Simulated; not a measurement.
# CCSD(T)/cc-pVTZ run of GeO (SMILES [O]=[Ge])

Aim: the electronic atomisation energy of GeO at CCSD(T)/cc-pVTZ, from 3 runs. 

Program for the calculation: unnamed code.

34 further runs of the same task are left out: 34 set aside as unsound or not needed.

**1. The structure to begin with**

GeO has 2 atoms, charge 0, and is taken as a singlet. SMILES: `[O]=[Ge]`. The coordinates come from a PBE0-D4/def2-TZVP relaxation.

Bond lengths: O1–Ge2 1.623 Å.

**2. The energy at CCSD(T)/cc-pVTZ**

in.yaml

```yaml
basis:
  gaussian:
    orbitals: cc-pVTZ
crystal:
  periodic: [false, false, false]
  atoms:
    - {symbol: O, position_ang: [-0.000000, -0.000000, -0.023040]}
    - {symbol: Ge, position_ang: [0.000000, 0.000000, 1.599530]}
scf:
  omitted_lower_state_checks: [cluster_reference, increment]
correlation:
  method: ccsd_t
  frozen_orbitals: {Ge: 9, O: 1}
accuracy: high
```

Started as:

```sh
dft run in.yaml --threads 1 --pin off --max-ram 3480MiB --events-out events.jsonl --progress --plain --runs-dir runs
```

What it wrote (excerpt; [...] marks lines left out):

```text
Warning: RAYON_NUM_THREADS=1 ignored (pool sized by the plan → 1); use --threads N
Functional definition: HF
  name "HF"
[...]
981 factors; integrals over basis functions are off by at most 4.4e-9 eV
[...]
mean field -58512.30343743 eV, -2150.2874902616 hartree, gradient 2.2e-8 eV, S^2 0.000000; 0 other end points of the search recorded, 0 dependent functions left out
10 core orbitals not correlated: weight in the atoms' cores, before any rotation towards them, 1.000 or more for the frozen orbitals, at most 0.000 for the correlated occupied ones
reference -58512.30343743 eV, -2150.2874902616 hartree; 10, 10 occupied and 53, 53 virtual orbitals, 981 factors
second order -11.35825203 eV of doubles, -0.00000000 eV of singles
cycle   1  -10.42643758 eV  change    9.3e-1 eV  update   1.7e-1
[...]
cycle  22  -11.11970076 eV  change  -3.5e-10 eV  update   2.0e-9
perturbative correction -0.65891390 eV, -0.0242146392 hartree
Total energy: -58524.08205209 eV, -2150.7203463666 hartree
Checks for a lower state left out: cluster_reference, increment
```

It took 3.6 s on 1 thread of Arm Neoverse V2, shared host; peak memory 0.21 GiB.

**3. The Ge atom, same level**

molecule.yaml

```yaml
crystal:
  periodic: [false, false, false]
  atoms:
    - symbol: Ge
      position_ang: [0.000000, 0.000000, 0.000000]
basis:
  gaussian:
    orbitals: cc-pVTZ
correlation:
  method: ccsd_t
  frozen_orbitals: {Ge: 9}
accuracy: high
magnetization:
  spin_polarized: true
  initial_magnetization: 2
scf:
  omitted_lower_state_checks: [cluster_reference, increment]
```

Started as:

```sh
dft run molecule.yaml --threads 1 --pin off --max-ram 3480MiB --events-out events.jsonl --progress --plain --runs-dir runs
```

What it wrote (excerpt; [...] marks lines left out):

```text
Warning: RAYON_NUM_THREADS=1 ignored (pool sized by the plan → 1); use --threads N
[... 2 set-up lines as earlier in the session ...]
[...]
432 factors; integrals over basis functions are off by at most 4.1e-9 eV
[...]
mean field -56473.45175056 eV, -2075.3610727527 hartree, gradient 1.4e-8 eV, S^2 2.011002; 3 other end points of the search recorded, 0 dependent functions left out
9 core orbitals not correlated: weight in the atoms' cores, before any rotation towards them, 1.000 or more for the frozen orbitals, at most 0.000 for the correlated occupied ones
reference -56473.45175056 eV, -2075.3610727527 hartree; 8, 6 occupied and 26, 28 virtual orbitals, 432 factors
second order -3.25427675 eV of doubles, -0.00000000 eV of singles
cycle   1  -3.40786877 eV  change   -1.5e-1 eV  update   5.7e-2
[...]
cycle  16  -3.59667034 eV  change   -1.2e-9 eV  update  5.7e-10
perturbative correction -0.16033429 eV, -0.0058921763 hartree
Total energy: -56477.20875519 eV, -2075.4991401261 hartree
Checks for a lower state left out: cluster_reference, increment
```

Run time: 1.4 s. Hardware: 1 thread of Arm Neoverse V2, shared host; peak memory 0.11 GiB.

**4. The O atom at the same level**

input.yaml

```yaml
basis:
  gaussian:
    orbitals: cc-pVTZ
crystal:
  periodic: [false, false, false]
  atoms:
    - symbol: O
      position_ang: [0.000000, 0.000000, 0.000000]
magnetization:
  spin_polarized: true
  initial_magnetization: 2
correlation:
  method: ccsd_t
  frozen_orbitals: {O: 1}
accuracy: high
scf:
  omitted_lower_state_checks: [cluster_reference, increment]
```

Run the same way, it converges to -74.97396 Eh (log not shown).

**5. Results**

At CCSD(T)/cc-pVTZ, 10 core orbitals frozen:

```
                                              quantity           value
                                molecule: total energy  -2150.72035 Eh
molecule: correlation energy (10 core orbitals frozen)      -432.9 mEh
                              molecule: (T) correction      -24.21 mEh
                               molecule: T1 diagnostic           0.025
                                 Ge atom: total energy  -2075.49914 Eh
  Ge atom: correlation energy (9 core orbitals frozen)      -138.1 mEh
                               Ge atom: (T) correction       -5.89 mEh
            Ge atom: ⟨S²⟩ of the reference determinant           2.011
                                Ge atom: T1 diagnostic           0.009
                                  O atom: total energy    -74.97396 Eh
    O atom: correlation energy (1 core orbital frozen)      -162.2 mEh
                                O atom: (T) correction       -2.91 mEh
             O atom: ⟨S²⟩ of the reference determinant           2.007
                                 O atom: T1 diagnostic           0.005
                         electronic atomisation energy        6.728 eV
```

Taking the molecule apart into free atoms costs 6.73 eV (155 kcal/mol), before zero-point energy and without spin-orbit coupling. The T1 diagnostic (molecule) of 0.025 is above the customary mark for such species, so a single reference may not serve. The triples (molecule) make up 5.6 % of the correlation energy. The triples (Ge atom) make up 4.3 % of the correlation energy. The triples (O atom) make up 1.8 % of the correlation energy.
